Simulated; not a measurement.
Consider the interaction energy of a dimer with the counterpoise correction of B2FH3, SMILES BBF (the Python package of the program (0.2.0)).

`dimer_b2fh3.py`:
```python
"""Interaction energy of two B2FH3 molecules, with the counterpoise correction."""

import dft

FIRST = [
    ("B", (-0.4138, 0.1561, -0.6803)),
    ("B", (0.4126, -0.2529, 0.6365)),
    ("F", (0.6582, 0.7107, 1.6677)),
    ("H", (-0.6124, -0.5732, -1.5492)),
    ("H", (-0.8627, 1.3002, -0.8049)),
    ("H", (0.8182, -1.3408, 0.7303)),
]
SECOND = [
    ("B", (3.311, -2.1587, -2.2153)),
    ("B", (1.8188, -2.4136, -1.6745)),
    ("F", (1.3874, -3.7357, -1.3306)),
    ("H", (3.6958, -1.1204, -2.5319)),
    ("H", (4.1061, -3.0985, -2.3192)),
    ("H", (1.0927, -1.5077, -1.5802)),
]

def energy(atoms, ghosts=()):
    molecule = dft.Crystal.molecule()
    for symbol, xyz in atoms:
        molecule = molecule.atom(symbol, xyz)
    calc = (
        molecule.calculation()
        .basis(gaussian="def2-SVP")
        .functional("hf")
    )
    deck = calc.input()
    if ghosts:
        deck = deck.set(dft.key.basis.gaussian.ghost_atoms, [{"symbol": s, "position_ang": list(xyz)} for s, xyz in ghosts])
    return dft.Session.from_dict(deck).plan().execute().report["free_energy_ev"]


def main() -> None:
    # ghost atoms carry the functions of the partner
    both = energy(FIRST + SECOND)
    alone = energy(FIRST) + energy(SECOND)
    ghosted = energy(FIRST, SECOND) + energy(SECOND, FIRST)
    print(f"dimer {both:.6f} eV")
    print(f"interaction, uncorrected   {(both - alone):8.3f} eV")
    print(f"interaction, counterpoise  {(both - ghosted):8.3f} eV")
    print(f"basis-set superposition    {(alone - ghosted):8.3f} eV")


if __name__ == "__main__":
    main()
```

How large is the interaction at this pose, and how much of it is basis-set superposition?

Uncorrected it is 0.268 eV, with the counterpoise correction 0.291 eV; the difference, 0.023 eV, is the superposition error. In this basis both values are repulsive.

The output:

```console
$ python dimer_b2fh3.py
dimer -8185.552299 eV
interaction, uncorrected      0.268 eV
interaction, counterpoise     0.291 eV
basis-set superposition       0.022 eV
```

Caveats:
- Total energies depend on the basis set; only differences at equal settings carry meaning.
- The dimer is a generated trial pose of unrelaxed monomers, not a minimum, so the figure is no binding energy, and the basis set is small.
- Hartree-Fock leaves correlation out, so bond, atomisation and ionisation energies come out well too low.
- This level lacks the dispersion part of the attraction (electrostatics and induction are there), which can decide the sign where the interaction is weak.
- Run time: 3 s on 1 thread of Arm Neoverse V2, with other jobs on the host, peak memory 0.24 GiB.
